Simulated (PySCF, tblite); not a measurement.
**C₅H₉BN₂: geometry, infrared bands and NMR shifts**

Wanted: the infrared bands and NMR shifts of C₅H₉BN₂ (`C#C[C@@H]1C[C@@H]1NBN`), by calculation.

The runs use tblite 0.8.0 and PySCF 2.14.0, with density-fitted response routines of our own; the level of theory stands in each step. All values are computed, except where a source is named. Atoms are numbered from 0 throughout.

## Step 1: Starting geometry

17 atoms, charge 0, multiplicity 1; geometry from: force field or distance geometry start.

Bonds of the start (Å): C0–C1 1.21, C1–C2 1.47, C2–C3 1.54, C3–C4 1.54, C4–N5 1.46, N5–B6 1.52, B6–N7 1.52, C4–C2 1.54, C0–H8 1.06, C2–H9 1.10, C3–H10 1.11, C3–H11 1.10, C4–H12 1.11, N5–H13 1.05, B6–H14 1.18, N7–H15 1.05, N7–H16 1.04.

## Step 2: Geometry optimisation with GFN2-xTB

What the job is given:

```
{"job": {"kind": "relax", "xc": "GFN2-xTB", "basis": "xTB"}, "charge": 0, "multiplicity": 1}
C      2.508200     1.566600     1.224400
C      2.127100     0.607500     0.595700
C      1.693600    -0.581200    -0.147600
C      0.631000    -0.248700    -1.212800
C      0.236600    -1.025100     0.058400
N     -0.521000    -0.225200     1.014900
B     -2.006800    -0.395400     0.738800
N     -2.858100     0.814600     0.404200
H      2.826700     2.414800     1.770600
H      2.412700    -1.359600    -0.440100
H      0.678900    -0.893300    -2.115000
H      0.267800     0.792800    -1.236500
H      0.040100    -2.115100    -0.024500
H     -0.329800    -0.626800     1.962500
H     -2.505700    -1.462200     0.799600
H     -2.767800     1.490300     1.199500
H     -2.440600     1.258100    -0.442200
```

Run with:

```console
> OMP_NUM_THREADS=1 python probes_run.py task.json out
```

The driver reads the jobs from task.json and runs them one after another.

Output:

```text
step      E/eV     max force
  0    -605.48287    1.751
  1    -605.70769    1.047
  2    -605.79636    3.184
  3    -605.82438    2.783
  4    -605.87362    0.297
  5    -605.88018    0.247
  6    -605.89053    0.239
  7    -605.89433    0.174
  8    -605.89853    0.110
  9    -605.90050    0.123
 10    -605.90285    0.114
 11    -605.90501    0.124
 12    -605.90748    0.155
 13    -605.91032    0.157
 14    -605.91453    0.181
 15    -605.92187    0.220
 16    -605.93350    0.890
 17    -605.95253    0.516
 18    -605.96617    1.487
 19    -606.04592    0.814
 20    -606.12912    1.218
 21    -606.25735    1.218
 22    -606.27335    2.976
 23    -606.41996    1.560
 24    -606.47328    0.603
 25    -606.52343    0.551
 26    -606.59978    0.666
 27    -606.63278    0.648
 28    -606.71443    0.736
 29    -606.76582    0.655
 30    -606.82289    0.731
 31    -606.88610    1.301
 32    -606.90849    1.789
 33    -606.98818    1.103
 34    -607.04499    0.587
 35    -607.10190    0.864
 36    -607.14441    0.598
 37    -607.21539    0.605
 38    -607.26285    0.614
 39    -607.29582    0.964
 40    -607.34123    0.465
 41    -607.37177    0.390
 42    -607.39533    0.411
 43    -607.41805    0.398
 44    -607.43862    0.345
 45    -607.45133    0.294
 46    -607.45803    0.418
 47    -607.46555    0.285
 48    -607.47384    0.216
 49    -607.48851    0.195
 50    -607.49165    0.145
 51    -607.49584    0.135
 52    -607.49951    0.161
 53    -607.50757    0.328
 54    -607.51755    0.418
 55    -607.52750    0.419
 56    -607.53536    0.276
 57    -607.54092    0.177
 58    -607.54621    0.203
 59    -607.55372    0.255
 60    -607.56116    0.235
 61    -607.56751    0.183
 62    -607.57544    0.265
 63    -607.58354    0.304
 64    -607.59017    0.243
 65    -607.59501    0.154
 66    -607.59831    0.117
 67    -607.60055    0.125
 68    -607.60320    0.144
 69    -607.60608    0.103
 70    -607.60780    0.075
 71    -607.60864    0.070
 72    -607.60963    0.067
 73    -607.61057    0.067
 74    -607.61162    0.072
 75    -607.61248    0.056
 76    -607.61318    0.063
 77    -607.61386    0.067
 78    -607.61470    0.072
 79    -607.61562    0.075
 80    -607.61646    0.066
 81    -607.61719    0.079
 82    -607.61793    0.071
 83    -607.61876    0.071
 84    -607.61956    0.078
 85    -607.62018    0.059
 86    -607.62062    0.064
 87    -607.62103    0.066
 88    -607.62151    0.062
 89    -607.62214    0.060
 90    -607.62286    0.082
 91    -607.62366    0.080
 92    -607.62456    0.080
 93    -607.62548    0.084
 94    -607.62636    0.068
 95    -607.62722    0.082
 96    -607.62816    0.115
 97    -607.62910    0.081
 98    -607.62987    0.078
 99    -607.63044    0.057
100    -607.63095    0.070
101    -607.63170    0.100
102    -607.63307    0.133
103    -607.63524    0.191
104    -607.63747    0.171
105    -607.64079    0.136
106    -607.64272    0.197
107    -607.64518    0.202
108    -607.64584    0.207
109    -607.64788    0.080
110    -607.64857    0.102
111    -607.64956    0.078
112    -607.65071    0.130
113    -607.65218    0.131
114    -607.65348    0.103
115    -607.65368    0.269
116    -607.65495    0.150
117    -607.65555    0.069
118    -607.65637    0.058
119    -607.65707    0.060
120    -607.65766    0.069
121    -607.65831    0.066
122    -607.65912    0.064
123    -607.66008    0.056
124    -607.66062    0.072
125    -607.66096    0.046
126    -607.66122    0.051
127    -607.66151    0.045
128    -607.66185    0.048
129    -607.66215    0.034
130    -607.66232    0.030
131    -607.66245    0.030
132    -607.66262    0.033
133    -607.66281    0.030
134    -607.66294    0.029
135    -607.66301    0.024
136    -607.66305    0.024
137    -607.66310    0.022
138    -607.66319    0.019
139    -607.66325    0.016
140    -607.66331    0.016
141    -607.66336    0.016
142    -607.66342    0.019
143    -607.66347    0.018
144    -607.66351    0.015
145    -607.66354    0.013
146    -607.66356    0.013
147    -607.66359    0.013
148    -607.66363    0.016
149    -607.66367    0.019
150    -607.66373    0.020
151    -607.66378    0.022
152    -607.66384    0.020
153    -607.66391    0.022
154    -607.66400    0.028
155    -607.66413    0.038
156    -607.66428    0.040
157    -607.66442    0.034
158    -607.66453    0.022
159    -607.66461    0.022
160    -607.66466    0.030
161    -607.66471    0.020
162    -607.66474    0.013
163    -607.66475    0.009
```

Step by step: (not every step is listed)

```
step  energy from step 0 (eV)  largest force (eV/Å)
   0                   0.0000                1.7507
   1                  -0.2248                1.0468
   2                  -0.3135                3.1842
   3                  -0.3415                2.7829
   4                  -0.3907                0.2974
   5                  -0.3973                0.2467
   6                  -0.4077                0.2394
   7                  -0.4115                0.1738
   8                  -0.4157                0.1103
  23                  -0.9371                1.5598
  38                  -1.7800                0.6144
  53                  -2.0247                0.3277
  68                  -2.1203                0.1440
  83                  -2.1359                0.0706
  98                  -2.1470                0.0776
 113                  -2.1693                0.1308
 128                  -2.1790                0.0478
 143                  -2.1806                0.0177
 158                  -2.1817                0.0220
 159                  -2.1817                0.0222
 160                  -2.1818                0.0301
 161                  -2.1818                0.0195
 162                  -2.1819                0.0129
 163                  -2.1819                0.0094
```

Close pairs (by a distance rule), those that changed most:

```
  bond  before (Å)  after (Å)  change (Å)
 B6–N7       1.517      1.401      -0.116
 N5–B6       1.521      1.405      -0.116
 C4–N5       1.459      1.414      -0.045
N7–H15       1.047      1.005      -0.043
 C1–C2       1.467      1.426      -0.042
 C3–C4       1.541      1.500      -0.041
N7–H16       1.043      1.003      -0.040
N5–H13       1.047      1.010      -0.037
```

The end geometry stands in the next job.

## Step 3: Infrared spectrum with GFN2-xTB

What the job is given:

```
{"job": {"kind": "ir", "xc": "GFN2-xTB", "basis": "xTB"}, "charge": 0, "multiplicity": 1}
C      2.429687     1.390294     1.397298
C      2.108424     0.410152     0.786144
C      1.680184    -0.729814     0.044935
C      1.156876    -0.525060    -1.362285
C      0.203086    -0.904806    -0.268591
N     -0.753418     0.017246     0.216611
B     -2.062361    -0.267932     0.639609
N     -2.877753     0.764200     1.121345
H      2.738143     2.232184     1.941292
H      2.258680    -1.625453     0.239593
H      1.418109    -1.255231    -2.112778
H      1.121980     0.490980    -1.727721
H     -0.174790    -1.919688    -0.264354
H     -0.385838     0.955750     0.284743
H     -2.473566    -1.363643     0.579688
H     -2.575135     1.719259     1.197659
H     -3.819304     0.623593     1.436577
```

Output:

```text
mode    cm-1     km/mol
  1      55.4      0.89
  2      91.6      5.78
  3     121.4      4.69
  4     181.2      1.22
  5     193.8      1.19
  6     321.0      1.17
  7     386.4      4.09
  8     409.7      2.05
  9     416.8    166.48
 10     462.9      1.64
 11     496.6     22.58
 12     534.0     12.25
 13     598.3    178.34
 14     653.2     10.46
 15     666.9     29.18
 16     793.8     10.08
 17     810.0      2.53
 18     816.0     17.79
 19     859.3      4.33
 20     892.6     13.22
 21     983.3      9.53
 22    1004.7     12.88
 23    1040.0      8.23
 24    1056.0      1.97
 25    1067.3      0.83
 26    1106.5      5.43
 27    1142.8     41.92
 28    1189.8     11.61
 29    1216.0      3.75
 30    1276.9     56.73
 31    1318.3     29.47
 32    1368.9     58.53
 33    1446.6     74.27
 34    1481.8    515.38
 35    1545.0    182.80
 36    2279.5     34.66
 37    2615.9    184.66
 38    3028.9     21.12
 39    3049.2     31.20
 40    3085.3     26.28
 41    3100.9     40.99
 42    3397.8      4.01
 43    3434.0      6.89
 44    3509.9      5.59
 45    3561.4      2.13
```

Which atoms move in the most intense modes:

```
cm⁻¹  km/mol                                atoms
 417   166.5          H16 63 %, H15 19 %, N7 14 %
 598   178.3                    H13 59 %, N5 21 %
1277    56.7                    H13 54 %, C4 24 %
1369    58.5  B6 21 %, C2 19 %, C4 19 %, H10 13 %
1447    74.3          H11 33 %, H10 30 %, C3 15 %
1482   515.4  N5 28 %, C4 20 %, B6 15 %, H13 13 %
1545   182.8          H15 40 %, H16 38 %, N7 16 %
2616   184.7                             H14 92 %
```

## Step 4: NMR shieldings: PBE0/pcSseg-1

Settings changed since step 3:

```diff
@@ -1,2 +1,2 @@
-{"job": {"kind": "ir", "xc": "GFN2-xTB", "basis": "xTB"}, "charge": 0, "multiplicity": 1}
+{"job": {"kind": "nmr", "xc": "PBE0", "basis": "pcSseg-1"}, "charge": 0, "multiplicity": 1}
 C      2.429687     1.390294     1.397298
```

With the program's defaults for keys left out, this is: GIAO PBE0/pcSseg-1 NMR shielding, non-relativistic, gas phase.

Output:

```text
coarse grid: 14224 points
cycle   1  E = -329.7251900716  dE =  1.261e+00  |g| = 5.429e-01  |ddm| = 3.820e+00
cycle   2  E = -329.7246756705  dE =  5.144e-04  |g| = 5.738e-01  |ddm| = 1.033e+00
cycle   3  E = -329.7968170544  dE = -7.214e-02  |g| = 8.042e-02  |ddm| = 4.833e-01
cycle   4  E = -329.7980386584  dE = -1.222e-03  |g| = 3.275e-02  |ddm| = 8.256e-02
cycle   5  E = -329.7982023672  dE = -1.637e-04  |g| = 2.085e-02  |ddm| = 3.653e-02
cycle   6  E = -329.7983059438  dE = -1.036e-04  |g| = 2.671e-03  |ddm| = 1.657e-02
cycle   7  E = -329.7983075455  dE = -1.602e-06  |g| = 8.714e-04  |ddm| = 2.835e-03
final grid: 137584 points
cycle   8  E = -329.8409639566  dE = -4.781e-05  |g| = 9.152e-03  |ddm| = 4.615e-02
cycle   9  E = -329.8409570861  dE =  6.871e-06  |g| = 1.094e-02  |ddm| = 1.723e-02
cycle  10  E = -329.8409833595  dE = -2.627e-05  |g| = 1.221e-03  |ddm| = 8.903e-03
cycle  11  E = -329.8409836715  dE = -3.120e-07  |g| = 4.941e-04  |ddm| = 1.230e-03
cycle  12  E = -329.8409837232  dE = -5.172e-08  |g| = 1.882e-04  |ddm| = 4.522e-04
cycle  13  E = -329.8409837316  dE = -8.416e-09  |g| = 3.971e-05  |ddm| = 1.753e-04
cycle  14  E = -329.8409837319  dE = -3.141e-10  |g| = 1.352e-05  |ddm| = 3.841e-05
converged SCF energy = -329.8409837319

GIAO shielding tensors (ppm)
atom      isotropic    diamagn.    paramagn.     s11        s22        s33       span
  0 C      113.679     258.107    -144.429     32.081     47.538    261.417    229.336
  1 C       96.929     256.781    -159.852     -7.821      7.264    291.344    299.165
  2 C      178.202     259.172     -80.971    147.282    167.459    219.864     72.582
  3 C      167.959     253.981     -86.022    140.343    161.748    201.784     61.441
  4 C      147.749     241.694     -93.945    112.269    137.129    193.849     81.580
  5 N      173.628     322.322    -148.694    120.272    178.690    221.923    101.650
  6 B       77.277     196.763    -119.487     44.852     76.094    110.883     66.031
  7 N      199.358     316.793    -117.435    140.949    212.156    244.970    104.021
  8 H       30.455      34.206      -3.751     24.654     25.306     41.404     16.750
  9 H       30.272      28.908       1.363     22.628     27.874     40.314     17.686
 10 H       30.800      31.082      -0.282     25.390     26.515     40.495     15.105
 11 H       31.558      31.512       0.046     26.536     30.235     37.903     11.367
 12 H       28.941      31.103      -2.162     22.574     28.063     36.185     13.611
 13 H       29.298      35.684      -6.386     21.667     32.496     33.730     12.063
 14 H       27.472      31.276      -3.804     25.519     27.535     29.362      3.843
 15 H       29.535      32.318      -2.783     23.576     28.173     36.855     13.278
 16 H       29.187      28.727       0.460     23.559     25.281     38.721     15.162
```

Wall time 55 s (1 thread of Arm Neoverse N1, shared host); peak memory 0.82 GiB.

Shifts follow as δ = σ(reference) − σ, with reference shieldings (ppm) from runs at the same level and on the same kind of geometry: 1H TMS 31.72, 13C TMS 186.9, 15N NH3 267.7, 11B BF3·OEt2 100.1. The references are single molecules in the gas phase, so shifts against H2O, NH3, PH3, H3PO4 or CFCl3 are not on the usual liquid scales and can be off by tens of ppm. Atoms listed in one row are averaged.

```
   atoms                               environment  σ (ppm)  δ (ppm)  δ scaled to CDCl3
      C1                             alkyne carbon     96.9     90.0               85.9
      C0                    terminal alkyne carbon    113.7     73.2               69.6
      C4                three-membered-ring carbon    147.7     39.2               36.3
      C3                three-membered-ring carbon    168.0     19.0               16.6
      C2                three-membered-ring carbon    178.2      8.7                6.6
     H14         hydrogen on a boron bonded to 2 N    27.47     4.25                  –
     H12  hydrogen on a three-membered-ring carbon    28.94     2.78               2.72
     H13     hydrogen on a nitrogen bonded to C, B    29.30     2.42                  –
H15, H16        hydrogen on a nitrogen bonded to B    29.36     2.36                  –
      H9  hydrogen on a three-membered-ring carbon    30.27     1.45               1.47
      H8      hydrogen on a terminal alkyne carbon    30.45     1.26               1.30
     H10  hydrogen on a three-membered-ring carbon    30.80     0.92               0.97
     H11  hydrogen on a three-membered-ring carbon    31.56     0.16               0.26
      N5                nitrogen bonded to C, B, H    173.6     94.1                  –
      N7                 nitrogen bonded to B, 2 H    199.4     68.4                  –
      B6                    boron bonded to 2 N, H     77.3     22.8                  –
```

The scaled column applies a straight-line fit of computed shieldings to shifts measured in CDCl3 (root-mean-square error 0.16 ppm for H, 1.9 ppm for C).

The run also stored atomic charges by several schemes (e):

```
atoms  Mulliken    IAO  Hirshfeld  ESP fit
   C0     -0.37  -0.27      -0.13    -0.47
   C1      0.28  -0.02      -0.04     0.04
   C2     -0.26  -0.18      -0.04    -0.09
   C3     -0.13  -0.30      -0.09    -0.34
   C4      0.03   0.01       0.02     0.06
   N5     -0.46  -0.41      -0.18    -0.63
   B6      0.32   0.14       0.12     0.49
   N7     -0.48  -0.58      -0.26    -1.03
```

Mayer bond orders: C0–C1 2.47, C1–C2 1.09, C2–C3 0.90, C3–C4 0.95, C4–N5 1.03, N5–B6 1.18, B6–N7 1.26, C4–C2 0.89.

Ring of atoms C2, C3, C4: NICS(0) -39.9, NICS(1) -8.2, NICS(1)zz -19.8 ppm (means of both faces).

The two faces differ (NICS(1)zz -23.4 and -16.1 ppm).

In rings of three or four atoms NICS is ruled by the nearby σ bonds, so it says little on aromaticity.

The fields below are evaluated on a grid from the run's orbitals.

Frontier orbitals at PBE0/pcSseg-1, with the share of their density that lies nearest to each atom:

```
orbital  energy (eV)                                                       lies on
   HOMO        -6.21                   N5 36 %; N7 18 %; C2, C3, C4 about 7 % each
   LUMO         0.93  C0, C1 about 21 % each; H9 16 %; H8, H10, H12 about 9 % each
```

ELF in a plane through or near 8 of the atoms.

Values, 10 rows by 14 columns:
```
0.00 0.00 0.00 0.00 0.00 0.00 0.00 0.00 0.00 0.00 0.00 0.00 0.00 0.00
0.00 0.00 0.00 0.00 0.13 0.20 0.00 0.00 0.00 0.00 0.00 0.00 0.00 0.00
0.00 0.00 0.00 0.03 0.98 0.99 0.16 0.00 0.00 0.00 0.00 0.00 0.00 0.00
0.00 0.00 0.00 0.36 0.71 0.34 0.66 0.01 0.00 0.20 0.36 0.01 0.00 0.00
0.00 0.00 0.00 0.17 0.66 0.27 0.28 0.60 0.19 0.54 0.64 0.93 0.32 0.00
0.00 0.00 0.00 0.01 0.48 0.29 0.62 0.86 0.88 0.59 0.48 0.66 0.08 0.00
0.00 0.00 0.00 0.00 0.08 0.26 0.55 0.65 0.07 0.95 0.65 0.00 0.00 0.00
0.00 0.00 0.00 0.00 0.11 0.15 0.02 0.18 0.00 0.13 0.04 0.00 0.00 0.00
0.00 0.00 0.00 0.00 0.00 0.00 0.00 0.00 0.00 0.00 0.00 0.00 0.00 0.00
0.00 0.00 0.00 0.00 0.00 0.00 0.00 0.00 0.00 0.00 0.00 0.00 0.00 0.00
```
The map spans 13.2 Å across and 11.8 Å up, centred on the molecule. Atoms in the plane (x, y in Å): C0 (-2.0, 2.3), C1 (-1.9, 1.1), C4 (-0.4, -1.0), N5 (0.7, -0.2), B6 (2.1, -0.4), N7 (3.1, 0.5), H8 (-2.1, 3.3), H16 (4.0, 0.4).

On the surface of density 0.002 e/bohr³ the electrostatic potential runs from -0.98 V near N5 to 1.48 V near H15.

## Step 5: Results

```
                                                              quantity                                               value
                             strongest single infrared mode (GFN2-xTB)                               1482 cm⁻¹, 515 km/mol
                                          zero-point energy (GFN2-xTB)                                       84.4 kcal/mol
                                13C shifts against TMS (PBE0/pcSseg-1)                     90.0, 73.2, 39.2, 19.0, 8.7 ppm
1H shifts against TMS (PBE0/pcSseg-1, means over atoms taken as alike)  4.25, 2.78, 2.42, 2.36, 1.45, 1.26, 0.92, 0.16 ppm
                                15N shifts against NH3 (PBE0/pcSseg-1)                                      94.1, 68.4 ppm
                           11B shifts against BF3·OEt2 (PBE0/pcSseg-1)                                            22.8 ppm
                                 surface potential, least and greatest                                  -0.98 V and 1.48 V
```

The optimisation took 163 steps and gained 2.182 eV; among the close pairs (by a distance rule), B6–N7 changed most, from 1.517 to 1.401 Å. No mode is imaginary among the 45: a minimum at this level. The strongest single mode, at 1482 cm⁻¹, is spread over several atoms, N5, C4, B6, H13 among them. Unscaled tight-binding wavenumbers are off by several per cent, some by more. Its intensities can rank the bands wrongly. At PBE0/pcSseg-1: The largest span, 299 ppm, is at C1, where the paramagnetic term is -160 ppm.
